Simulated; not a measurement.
# BP (ordered beta-tin type): the structure under pressure, part 2 of 4

The task, for BP (ordered beta-tin type): follow the structure under pressure.

DFT PBEsol, scalar-relativistic, plane waves, PAW. Earlier steps stand in the parts before.

## (3) Cell and atoms relaxed at 100 GPa

It takes the final geometry of step 2.

input.yaml

```yaml
crystal:
  lattice:
    - [-1.867755612, 1.867755612, 1.1279852085]
    - [1.867755612, -1.867755612, 1.1279852085]
    - [1.867755612, 1.867755612, -1.1279852085]
  atoms:
    - { symbol: B, position: [0.0, 0.0, 0.0] }
    - { symbol: P, position: [0.75, 0.25, 0.5] }
scf:
  occupations: { method: gaussian, width: 0.1 }
output:
  forces: true
  stress: true
  eigenvalues: true
hamiltonian:
  xc: pbesol
basis:
  ecutwfc: 560
kpoints:
  mp_grid: { grid: [16, 16, 16] }
relax:
  f_tol: 0.003
  max_steps: 60
  cell: { stress_tol: 0.02, p_target: 100 }
```

Command:

```sh
dft run input.yaml --threads 1 --pin off --max-ram 2867MiB --backend cpu --events-out ev --progress --plain --runs-dir out
```

The log of the run:

```text
Engine: dft, x86_64-unknown-linux-gnu
Pseudopotentials: kind: paw
Pseudopotential: B, paw, valence charge 3, recommended cutoff 420 eV (normal), B.paw
Pseudopotential: P, paw, valence charge 5, recommended cutoff 420 eV (normal), P.paw
Functional definition: PBEsol
  exchange = pbesol_x
  correlation = pbesol_c
Crystal: 2 atoms, lattice volume = 15.740 Å³
Basis set: ecut = 560 eV, 493 PW (Γ), exchange–correlation on 48×48×48 points (8 copies of the dense FFT grid, shifted against one another)
Bands: 8, of which v1, the nominal top of the filled ones, is band 4 counted from 1 (3 counted from 0)
Symmetry: 8 space group operations
Space group: I-4m2 (ITA 119), of the structure as read, at distance tolerance 2.5e-5 Å
k-points: 349 of 4096 (time reversal used)
Non-local potential: B, projectors of the file, l = 0: 2, l = 1: 2, l = 2: 1
Non-local potential: P, projectors of the file, l = 0: 2, l = 1: 2, l = 2: 2
PAW form: soft (Blöchl's): semilocal exchange-correlation on the pseudo side does not see the compensation charge
PAW frozen core: B, regenerated for the run's functional, and the local potential with it (the file was generated under x = pbe(κ = 0.804, μ = 0.2195149727645171), c = pbe(β = 0.06672455060314922))
PAW frozen core: P, regenerated for the run's functional, and the local potential with it (the file was generated under x = pbe(κ = 0.804, μ = 0.2195149727645171), c = pbe(β = 0.06672455060314922))
PAW one-centre angular grid: B, 110 points (default); XC on 64 Gauss nodes
PAW one-centre angular grid: P, 110 points (default); XC on 64 Gauss nodes
Initial density: superposition of atomic densities (neutral atoms: chi_scale 0, normalization atom), corrected by the library's trained network
Initial wavefunctions: pseudopotential atomic-orbital guess
Functional: x = pbesol(κ = 0.804, μ = 0.12345679012345678), c = pbesol(β = 0.046)
SCF iter   1: F=—  HF=-891.018726 eV  |F-HF|=—  |Δ(HF+E_count)|=         —  Δρ=7.82e-3  dr2=7.69e-3  ethr=1.77e-3  ⟨swp⟩=5.1  Hψ=22668  notcnv=0
preconditioner: auto → none  [metal: Δε(μ)=0.020 eV  Ē_g=14.731 eV  σ=0.100 eV  W_gap=0.11  n_scr=4 (ndim 8)  ℏωp=26.5 eV  f_vac=0.000  D(μ)=0.40/eV (n_scr^D=0)  sad-step TF]
SCF iter   2: F=—  HF=-891.016525 eV  |F-HF|=—  |Δ(HF+E_count)|=   2.20e-3  Δρ=4.37e-3  dr2=2.28e-3  ethr=9.62e-5  ⟨swp⟩=1.0  Hψ=5584  notcnv=0
SCF iter   3: F=—  HF=-891.015682 eV  |F-HF|=—  |Δ(HF+E_count)|=   8.43e-4  Δρ=2.26e-4  dr2=7.22e-6  ethr=2.85e-5  ⟨swp⟩=2.0  Hψ=4088  notcnv=0
SCF iter   4: F=—  HF=-891.015681 eV  |F-HF|=—  |Δ(HF+E_count)|=   1.26e-6  Δρ=5.92e-5  dr2=6.71e-7  ethr=9.03e-8  ⟨swp⟩=2.4  Hψ=3969  notcnv=0
iter 5 did not close the SCF: its close was put off for the readings that it lacked (scf_convergence_deferred on its scf_iter line)
SCF iter   5: F=-891.015680 eV  HF=-891.015680 eV  |F-HF|=1.39e-8  |Δ(HF+E_count)|=   2.11e-7  Δρ=1.25e-5  dr2=2.13e-8  ethr=8.39e-9  ⟨swp⟩=2.3  Hψ=3801  notcnv=0
SCF iter   6: F=-891.015680 eV  HF=-891.015680 eV  |F-HF|=7.17e-10  |Δ(HF+E_count)|=   7.16e-9  Δρ=3.64e-6  dr2=1.46e-9  ethr=2.67e-10  ⟨swp⟩=2.6  Hψ=9918  notcnv=0
SCF 1 converged in 6 iterations: F = -891.015680 eV  dr2 = 1.46e-9
relax step   1: F+E_penalty+E_count = -891.01568043 eV  Δ(F+E_penalty+E_count) = +0.000e0 eV  max|allowed force component| = 5.898e-17 eV/Å  Δτ_max = 0.0000 Å  P = +60.004 GPa  Ω = 15.740 Å³  (6 SCF iters, dr2 threshold 1.00e-7 eV, accepted)
Crystal: 2 atoms, lattice volume = 14.753 Å³
Basis set: ecut = 560 eV, 437 PW (Γ), exchange–correlation on 48×48×48 points (8 copies of the dense FFT grid, shifted against one another)
Initial density: handed on by an earlier stage of this run
Initial wavefunctions: those handed on with the density
iter 1 solved again at ethr=1.61e-4 eV; its pass at ethr=3.10e-3 eV (dr2=1.29e-2 eV) is discarded
SCF iter   1: F=—  HF=-890.567820 eV  |F-HF|=—  |Δ(HF+E_count)|=         —  Δρ=9.56e-3  dr2=1.27e-2  ethr=1.61e-4  ⟨swp⟩=1.0  Hψ=25767  notcnv=0
preconditioner: auto → none  [metal: Δε(μ)=0.049 eV  Ē_g=15.405 eV  σ=0.100 eV  W_gap=0.27  n_scr=4 (ndim 8)  ℏωp=27.3 eV  f_vac=0.000  D(μ)=0.38/eV (n_scr^D=0)]
SCF iter   2: F=—  HF=-890.563330 eV  |F-HF|=—  |Δ(HF+E_count)|=   4.49e-3  Δρ=2.72e-3  dr2=6.79e-4  ethr=1.59e-4  ⟨swp⟩=2.6  Hψ=4427  notcnv=0
SCF iter   3: F=—  HF=-890.563045 eV  |F-HF|=—  |Δ(HF+E_count)|=   2.85e-4  Δρ=1.07e-3  dr2=9.19e-5  ethr=8.49e-6  ⟨swp⟩=1.9  Hψ=3925  notcnv=0
SCF iter   4: F=—  HF=-890.563005 eV  |F-HF|=—  |Δ(HF+E_count)|=   4.00e-5  Δρ=9.95e-5  dr2=5.98e-7  ethr=1.15e-6  ⟨swp⟩=2.0  Hψ=4182  notcnv=0
SCF iter   5: F=-890.563005 eV  HF=-890.563005 eV  |F-HF|=4.62e-11  |Δ(HF+E_count)|=   1.88e-7  Δρ=2.80e-6  dr2=3.85e-10  ethr=2.50e-9  ⟨swp⟩=5.2  Hψ=14484  notcnv=0
SCF 2 converged in 5 iterations: F = -890.563005 eV  dr2 = 3.85e-10
relax step   2: F+E_penalty+E_count = -890.56300491 eV  Δ(F+E_penalty+E_count) = +4.527e-1 eV  max|allowed force component| = 1.180e-16 eV/Å  Δτ_max = 0.0000 Å  P = +88.533 GPa  Ω = 14.753 Å³  energy of the carried Pulay correction = +9.434e-5 eV  (5 SCF iters, dr2 threshold 2.00e-7 eV, accepted)
Crystal: 2 atoms, lattice volume = 14.381 Å³
Basis set: ecut = 560 eV, 425 PW (Γ), exchange–correlation on 48×48×48 points (8 copies of the dense FFT grid, shifted against one another)
iter 1 solved again at ethr=2.11e-5 eV; its pass at ethr=3.10e-3 eV (dr2=1.68e-3 eV) is discarded
SCF iter   1: F=—  HF=-890.343715 eV  |F-HF|=—  |Δ(HF+E_count)|=         —  Δρ=3.64e-3  dr2=1.70e-3  ethr=2.11e-5  ⟨swp⟩=1.0  Hψ=23694  notcnv=0
preconditioner: auto → none  [metal: Δε(μ)=0.039 eV  Ē_g=15.680 eV  σ=0.100 eV  W_gap=0.22  n_scr=4 (ndim 8)  ℏωp=27.7 eV  f_vac=0.000  D(μ)=0.48/eV (n_scr^D=4)]
SCF iter   2: F=—  HF=-890.343112 eV  |F-HF|=—  |Δ(HF+E_count)|=   6.03e-4  Δρ=1.11e-3  dr2=1.05e-4  ethr=2.11e-5  ⟨swp⟩=2.3  Hψ=3922  notcnv=0
SCF iter   3: F=—  HF=-890.343067 eV  |F-HF|=—  |Δ(HF+E_count)|=   4.53e-5  Δρ=4.00e-4  dr2=1.24e-5  ethr=1.31e-6  ⟨swp⟩=1.9  Hψ=3861  notcnv=0
SCF iter   4: F=-890.343061 eV  HF=-890.343061 eV  |F-HF|=4.31e-8  |Δ(HF+E_count)|=   5.38e-6  Δρ=4.41e-5  dr2=1.11e-7  ethr=2.50e-9  ⟨swp⟩=4.0  Hψ=16633  notcnv=0
SCF 3 converged in 4 iterations: F = -890.343061 eV  dr2 = 1.11e-7
relax step   3: F+E_penalty+E_count = -890.34306122 eV  Δ(F+E_penalty+E_count) = +2.199e-1 eV  max|allowed force component| = 1.249e-16 eV/Å  Δτ_max = 0.0000 Å  P = +101.309 GPa  Ω = 14.381 Å³  energy of the carried Pulay correction = +1.315e-4 eV  (4 SCF iters, dr2 threshold 2.00e-7 eV, accepted)
Crystal: 2 atoms, lattice volume = 14.418 Å³
iter 1 solved again at ethr=2.35e-7 eV; its pass at ethr=3.10e-3 eV (dr2=1.88e-5 eV) is discarded
SCF iter   1: F=—  HF=-890.366141 eV  |F-HF|=—  |Δ(HF+E_count)|=         —  Δρ=3.77e-4  dr2=1.90e-5  ethr=2.35e-7  ⟨swp⟩=1.0  Hψ=22504  notcnv=0
preconditioner: auto → none  [metal: Δε(μ)=0.031 eV  Ē_g=15.654 eV  σ=0.100 eV  W_gap=0.17  n_scr=4 (ndim 8)  ℏωp=27.7 eV  f_vac=0.000  D(μ)=0.48/eV (n_scr^D=4)]
SCF iter   2: F=—  HF=-890.366135 eV  |F-HF|=—  |Δ(HF+E_count)|=   6.72e-6  Δρ=1.05e-4  dr2=1.06e-6  ethr=2.35e-7  ⟨swp⟩=2.4  Hψ=3918  notcnv=0
SCF iter   3: F=-890.366134 eV  HF=-890.366134 eV  |F-HF|=7.03e-8  |Δ(HF+E_count)|=   4.73e-7  Δρ=3.76e-5  dr2=1.20e-7  ethr=2.50e-9  ⟨swp⟩=5.0  Hψ=14312  notcnv=0
SCF 4 converged in 3 iterations: F = -890.366134 eV  dr2 = 1.20e-7
relax step   4: F+E_penalty+E_count = -890.36613411 eV  Δ(F+E_penalty+E_count) = -2.307e-2 eV  max|allowed force component| = 1.041e-16 eV/Å  Δτ_max = 0.0000 Å  P = +99.982 GPa  Ω = 14.418 Å³  energy of the carried Pulay correction = +1.278e-4 eV  (3 SCF iters, dr2 threshold 2.00e-7 eV, accepted)
Crystal: 2 atoms, lattice volume = 14.417 Å³
iter 1 solved again at ethr=1.75e-9 eV; its pass at ethr=3.10e-3 eV (dr2=1.40e-7 eV) is discarded
SCF iter   1: F=—  HF=-890.365649 eV  |F-HF|=—  |Δ(HF+E_count)|=         —  Δρ=3.92e-5  dr2=1.42e-7  ethr=1.75e-9  ⟨swp⟩=1.1  Hψ=22603  notcnv=0
preconditioner: auto → none  [metal: Δε(μ)=0.033 eV  Ē_g=15.655 eV  σ=0.100 eV  W_gap=0.18  n_scr=4 (ndim 8)  ℏωp=27.7 eV  f_vac=0.000  D(μ)=0.48/eV (n_scr^D=4)]
SCF iter   2: F=—  HF=-890.365649 eV  |F-HF|=—  |Δ(HF+E_count)|=   6.71e-8  Δρ=1.56e-5  dr2=1.81e-8  ethr=1.75e-9  ⟨swp⟩=1.8  Hψ=3422  notcnv=0
SCF iter   3: F=-890.365649 eV  HF=-890.365649 eV  |F-HF|=1.18e-9  |Δ(HF+E_count)|=   8.79e-9  Δρ=3.54e-6  dr2=1.68e-9  ethr=2.12e-10  ⟨swp⟩=4.0  Hψ=8373  notcnv=0
SCF 5 converged in 3 iterations: F = -890.365649 eV  dr2 = 1.68e-9
relax step   5: F+E_penalty+E_count = -890.36564909 eV  Δ(F+E_penalty+E_count) = +4.850e-4 eV  max|allowed force component| = 1.110e-16 eV/Å  Δτ_max = 0.0000 Å  P = +100.001 GPa  Ω = 14.417 Å³  energy of the carried Pulay correction = +1.279e-4 eV  (3 SCF iters, dr2 threshold 1.69e-8 eV, accepted)
Initial wavefunctions: pseudopotential atomic-orbital guess (no wavefunctions were taken with the density)
iter 1 solved again at ethr=5.07e-8 eV; its pass at ethr=3.10e-3 eV (dr2=4.05e-6 eV) is discarded
SCF iter   1: F=—  HF=-890.365515 eV  |F-HF|=—  |Δ(HF+E_count)|=         —  Δρ=5.55e-5  dr2=3.28e-8  ethr=5.07e-8  ⟨swp⟩=3.1  Hψ=31081  notcnv=0
SCF iter   2: F=—  HF=-890.365515 eV  |F-HF|=—  |Δ(HF+E_count)|=   3.08e-7  Δρ=2.79e-5  dr2=7.79e-9  ethr=4.11e-10  ⟨swp⟩=1.4  Hψ=3010  notcnv=0
SCF iter   3: F=—  HF=-890.365515 eV  |F-HF|=—  |Δ(HF+E_count)|=   2.51e-8  Δρ=2.37e-6  dr2=6.87e-10  ethr=9.74e-11  ⟨swp⟩=1.7  Hψ=3490  notcnv=0
SCF iter   4: F=-890.365515 eV  HF=-890.365515 eV  |F-HF|=4.55e-13  |Δ(HF+E_count)|=  1.71e-10  Δρ=1.18e-7  dr2=8.17e-13  ethr=1.00e-12  ⟨swp⟩=4.1  Hψ=12318  notcnv=0
SCF 6 converged in 4 iterations: F = -890.365515 eV  dr2 = 8.17e-13
relax step   6: F+E_penalty+E_count = -890.36551529 eV  Δ(F+E_penalty+E_count) = +1.338e-4 eV  max|allowed force component| = 1.041e-16 eV/Å  Δτ_max = 0.0000 Å  P = +100.002 GPa  Ω = 14.417 Å³  stress off target by 1.66e-2 GPa  SCF on the basis re-selected at this cell (its energy is not comparable with the rows above)  (4 SCF iters)
basis re-selected at this cell: Δ(F+E_penalty+E_count) = +1.338e-4 eV, ΔP = +0.001 GPa vs the last step (what re-selecting the basis moved, of the pressure what is left beyond the Pulay correction that the steps carried, after the strain that the cell walked since its last selection, with what the two solves' SCF thresholds leave and, on support functions, any second-order correction that the steps lacked; it is no measure of the basis error at this ecutwfc). This SCF's stress stands 1.66e-2 GPa from its target on what of the cell is left free (relax.cell.stress_tol is 2.00e-2 GPa) and its largest allowed force component is 1.04e-16 eV/Å (relax.f_tol is 3.00e-3 eV/Å): within both
SCF converged after 4 iterations
Free energy (F): -890.365515 eV
Harris-Foulkes:  -890.365515 eV  (|F-HF|=4.55e-13)
Internal energy: -890.363136 eV  (E = F + TS)
E sigma→0 (E₀):  -890.364326 eV
Entropy (-TS):   -0.002379 eV (-1.190 meV/atom)
Fermi energy:    17.885986 eV
--- Per-component energies (eV) ---
  E_band       = 75.763393
  E_kinetic    = 139.651938
  E_local      = 3.576326  (includes V_loc(G=0)·N_el)
  E_nonlocal   = 47.276901
  E_hartree    = 2.510482
  E_xc         = -100.839395
  E_vxc        = -108.966550  (∫ρ·V_xc dr)
  E_paw        = -630.129911  (= ΣΔE_a)
  E_vpaw       = -10.796187  (= ΣTr[D̂ρ^β])
  E_aug_tail   = -0.000001  (compensation charges beyond the density's cutoff)
  E_ewald      = -352.470284
  E_core_change = 0.060807  (= ΣΔE_core)
  E_smearing   = -0.002379  (= −TS)
  E_closure    = 0.000000  (closes the sum)
  Σ components = -890.365515   (vs F -890.365515, Δ=0.00e0)
--- Forces (eV/Å), atoms counted from 1 ---
  atom   1  B     -0.00000000     0.00000000     0.00000000
  atom   2  P      0.00000000    -0.00000000    -0.00000000
  max |Σ_I F_I| component: 5.55e-17 eV/Å
--- Stress (GPa, compression-positive) ---
      100.011489       0.000000       0.000000
        0.000000     100.011489       0.000000
        0.000000       0.000000      99.983445
  P = ⅓ Tr σ = 100.0021 GPa (1000.021 kbar)
--- Band table (eV; the first three rows and the last of 349) ---
  k-point 0: bands = ["-3.1591", "13.8514", "13.8514", "19.3958", "19.8780", "27.2292", "30.7018", "30.7257"]
  k-point 1: bands = ["-3.0830", "13.0986", "13.9251", "19.5684", "20.6025", "27.0099", "29.7337", "30.6603"]
  k-point 2: bands = ["-2.8552", "11.5199", "14.1459", "19.7541", "22.4094", "26.3314", "28.8450", "30.4378"]
  k-point 348: bands = ["5.7781", "6.1401", "6.1401", "9.4092", "22.7013", "25.5484", "35.9008", "35.9008"]
--- Relaxed structure (5 steps of the walk, 5 accepted, 1 SCFs on fresh bases) ---
  F+E_penalty+E_count = -890.36551529 eV   max|allowed force component| = 1.041e-16 eV/Å   (the final SCF, on the basis selected at the relaxed cell)
  cell:  # Å, volume = 14.4169 Å³
    - [-1.823462550308548, 1.823462550308548, 1.0839697632739655]
    - [1.823462550308548, -1.823462550308548, 1.0839697632739655]
    - [1.823462550308548, 1.823462550308548, -1.0839697632739655]
  atoms:
    - { symbol: B, position: [3.222333284687843e-36, -1.8367299722720707e-34, -1.8045066394251923e-34] }
    - { symbol: P, position: [0.7500000000000001, 0.24999999999999997, 0.5000000000000001] }
```

It took 76 s on 1 thread of Intel Xeon at 2.30GHz, shared host; peak memory 0.47 GiB.

Step by step:

```
step  energy from step 1 (eV/cell)  largest force component (eV/Å)  pressure (GPa)  volume (Å³)
   1                        0.0000                          0.0000           60.00        15.74
   2                        0.4527                          0.0000           88.53        14.75
   3                        0.6726                          0.0000          101.31        14.38
   4                        0.6495                          0.0000           99.98        14.42
   5                        0.6500                          0.0000          100.00        14.42
   6                        0.6502                          0.0000          100.00        14.42
```

Step 1 is the start. Step 6 repeats the geometry before it on a plane-wave basis chosen anew for that cell, so its energy need not be comparable with the rows above.

Lengths and angles in the start's conventional setting:

«Before» is this run's own start.

|  | before | after | change |
| --- | --- | --- | --- |
| a (Å) | 3.736 | 3.647 | -2.4 % |
| b (Å) | 3.736 | 3.647 | -2.4 % |
| c (Å) | 2.256 | 2.168 | -3.9 % |
| volume (Å³/atom) | 7.87 | 7.21 | -8.4 % |
| shortest distance (Å) | 1.951 | 1.902 | -2.5 % |
| space group (0.01 Å) | I-4m2 | I-4m2 | same |

The run keeps the 8 symmetry operations of the start, so it could not have lowered the symmetry.

(Continued in part 3 of 4.)
